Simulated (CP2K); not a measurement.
# BHBr (SMILES [BH]Br): PM6

What is the energy change on altering one bond length of BHBr at PM6? 

The calculation is run with CP2K 2026.2.

1 further run of the same task is left out (set aside as unsound or not needed).

**1. Starting point**

The species is BHBr (3 atoms), meant as a doublet with charge 0. SMILES: `[BH]Br`. The coordinates come from a PBE0-D4/def2-TZVP relaxation.

Bond lengths: B1–Br2 1.867 Å, B1–H3 1.192 Å. Angles: Br2–B1–H3 123.5°.

**2. The energy at PM6**

The input, molecule.pdb:

```
HETATM    1 B    MOL A   1      -0.094  -0.523  -0.116  1.00  0.00           B
HETATM    2 Br   MOL A   1       1.181   0.563   0.710  1.00  0.00          BR
HETATM    3 H    MOL A   1      -1.097  -0.105  -0.607  1.00  0.00           H
END
```

The input, run.inp:

```
&GLOBAL
    PROJECT run
    RUN_TYPE ENERGY
    PRINT_LEVEL MEDIUM
&END GLOBAL

&FORCE_EVAL
    METHOD QS
    &DFT
        MULTIPLICITY 2
        LSD T
        &QS
            METHOD PM6
            EPS_DEFAULT 1.0E-10
            &SE
                &COULOMB
                    CUTOFF [angstrom] 50
                    RC_RANGE [angstrom] 0
                &END COULOMB
                &EXCHANGE
                    CUTOFF [angstrom] 50
                    RC_RANGE [angstrom] 0
                &END EXCHANGE
            &END SE
        &END QS
        &POISSON
            PERIODIC NONE
            POISSON_SOLVER ANALYTIC
        &END POISSON
        # SCF settings
        &SCF
            SCF_GUESS ATOMIC
            EPS_SCF 1.0E-07
            MAX_SCF 30
            &OT
                MINIMIZER DIIS
                PRECONDITIONER FULL_ALL
            &END OT
            &OUTER_SCF
                EPS_SCF 1.0E-07
                MAX_SCF 5
            &END OUTER_SCF
        &END SCF
        # extra output
        &PRINT
            &MOMENTS
                PERIODIC F
                REFERENCE COM
                MAX_MOMENT 1
            &END MOMENTS
            &MO_CUBES
                NLUMO 5
                NHOMO -1
                WRITE_CUBE F
            &END MO_CUBES
            &HIRSHFELD OFF
            &END HIRSHFELD
        &END PRINT
    &END DFT
    &SUBSYS
        &CELL
            ABC 18.3 17.1 17.3
            PERIODIC NONE
        &END CELL
        &TOPOLOGY
            COORD_FILE_NAME molecule.pdb
            COORD_FILE_FORMAT PDB
            CONN_FILE_FORMAT OFF
            &CENTER_COORDINATES
            &END CENTER_COORDINATES
        &END TOPOLOGY
    &END SUBSYS
&END FORCE_EVAL
```

Started as:

```bash
$ OMP_NUM_THREADS=1 cp2k.psmp -i run.inp > run.out 2>&1
```

Standard output:

```text
CP2K| version string:                                       CP2K version 2026.2
[...]
 GLOBAL| Method name                                                        CP2K
[...]
 GLOBAL| Run type                                                         ENERGY
[...]
                             - Atoms:                                          3
[...]
                             - Spherical basis functions:                     14
[...]
 Number of electrons:                                                          6
[...]
     1 OT DIIS     0.15E+00    0.0     0.10550772        -9.5827977513 -9.58E+00
[...]
    17 OT DIIS     0.15E+00    0.0     0.00000007       -10.8552104270 -1.04E-12
  *** SCF run converged in    17 steps ***
  Core-core repulsion energy [eV]:                            178.87456359062352
  Core Hamiltonian energy [eV]:                              -445.25611997882220
  Two-electron integral energy [eV]:                          -58.00748276837313
  Electronic energy [eV]:                                    -474.25986136300878
  Total energy [eV]:                                         -295.38529777238529
  Atomic reference energy [eV]:                               297.04796991461978
  Heat of formation [kcal/mol]:                                38.34213350260475
[...]
 SE_DIPOLE| Moment [Debye]          1.08649232       0.23085388       0.61719026
 SE_DIPOLE| Derivative [a.u.]       0.00000000       0.00000000       0.00000000
 *** WARNING in qs_scf_post_se.F:140 :: Printing of MO cube files not ***
 *** implemented for Semi-Empirical method.                           ***
 ENERGY| Total FORCE_EVAL ( QS ) energy [hartree]            -10.855210426985149
[...]
```

Run time: 0.9 s. Hardware: 1 thread of Arm Neoverse V1, shared host.

**3. The distorted shape**

The input, molecule.pdb:

```
HETATM    1 B    MOL A   1       0.908  -0.941   0.376  1.00  0.00           B
HETATM    2 Br   MOL A   1       2.184   0.145   1.201  1.00  0.00          BR
HETATM    3 H    MOL A   1      -1.097  -0.105  -0.607  1.00  0.00           H
END
```

The input, run.inp:

```
&GLOBAL
  PROJECT run
  RUN_TYPE ENERGY
  PRINT_LEVEL MEDIUM
&END GLOBAL

&FORCE_EVAL
  METHOD QS
  &DFT
    MULTIPLICITY 2
    LSD T
    &QS
      METHOD PM6
      EPS_DEFAULT 1.0E-10
      &SE
        &COULOMB
          CUTOFF [angstrom] 50
          RC_RANGE [angstrom] 0
        &END COULOMB
        &EXCHANGE
          CUTOFF [angstrom] 50
          RC_RANGE [angstrom] 0
        &END EXCHANGE
      &END SE
    &END QS
    # isolated system
    &POISSON
      PERIODIC NONE
      POISSON_SOLVER ANALYTIC
    &END POISSON
    &SCF
      SCF_GUESS ATOMIC
      EPS_SCF 1.0E-07
      MAX_SCF 30
      &OT
        MINIMIZER DIIS
        PRECONDITIONER FULL_ALL
      &END OT
      &OUTER_SCF
        EPS_SCF 1.0E-07
        MAX_SCF 5
      &END OUTER_SCF
    &END SCF
    # extra output
    &PRINT
      &MOMENTS
        PERIODIC F
        REFERENCE COM
        MAX_MOMENT 1
      &END MOMENTS
      &MO_CUBES
        NLUMO 5
        NHOMO -1
        WRITE_CUBE F
      &END MO_CUBES
      &HIRSHFELD OFF
      &END HIRSHFELD
    &END PRINT
  &END DFT
  &SUBSYS
    # box in angstrom
    &CELL
      ABC 19.3 17.1 17.8
      PERIODIC NONE
    &END CELL
    &TOPOLOGY
      COORD_FILE_NAME molecule.pdb
      COORD_FILE_FORMAT PDB
      CONN_FILE_FORMAT OFF
      &CENTER_COORDINATES
      &END CENTER_COORDINATES
    &END TOPOLOGY
  &END SUBSYS
&END FORCE_EVAL
```

Started as:

```bash
$ OMP_NUM_THREADS=1 cp2k.psmp run.inp > run.out
```

Standard output:

```text
CP2K| version string:                                       CP2K version 2026.2
[...]
 GLOBAL| Method name                                                        CP2K
[...]
 GLOBAL| Run type                                                         ENERGY
[...]
                             - Atoms:                                          3
[...]
                             - Spherical basis functions:                     14
[...]
 Number of electrons:                                                          6
[...]
     1 OT DIIS     0.15E+00    0.0     0.11244747        -9.7495842361 -9.75E+00
[...]
     7 OT DIIS     0.15E+00    0.0     0.00000008       -10.7597153320 -3.72E-12
  *** SCF run converged in     7 steps ***
  Core-core repulsion energy [eV]:                            160.31663791727149
  Core Hamiltonian energy [eV]:                              -443.70225302744518
  Two-electron integral energy [eV]:                          -18.80225795248185
  Electronic energy [eV]:                                    -453.10338200368608
  Total energy [eV]:                                         -292.78674408641461
  Atomic reference energy [eV]:                               297.04796991461978
  Heat of formation [kcal/mol]:                                98.26620981946111
[...]
 SE_DIPOLE| Moment [Debye]          0.90412484       0.67192154       0.57253825
 SE_DIPOLE| Derivative [a.u.]       0.00000000       0.00000000       0.00000000
 *** WARNING in qs_scf_post_se.F:140 :: Printing of MO cube files not ***
 *** implemented for Semi-Empirical method.                           ***
 ENERGY| Total FORCE_EVAL ( QS ) energy [hartree]            -10.759715332003255
[...]
```

It took 0.74 s on 1 thread of Arm Neoverse V1, shared host.

**4. What came out**

Level: PM6.

| quantity | value |
| --- | --- |
| first shape: total energy | -10.85521 Eh |
| first shape: dipole moment | 1.27 D |
| first shape: heat of formation | 38.3 kcal/mol |
| distorted shape: total energy | -10.75972 Eh |
| distorted shape: dipole moment | 1.26 D |
| distorted shape: heat of formation | 98.3 kcal/mol |
| energy change with the B1–H3 bond stretched from 1.192 to 2.384 Å | 2.599 eV |

What this shows: With the B1–H3 bond stretched from 1.192 to 2.384 Å the energy rises by 2.60 eV (251 kJ/mol). The first shape isn't relaxed at this level, so the change isn't measured from a minimum.
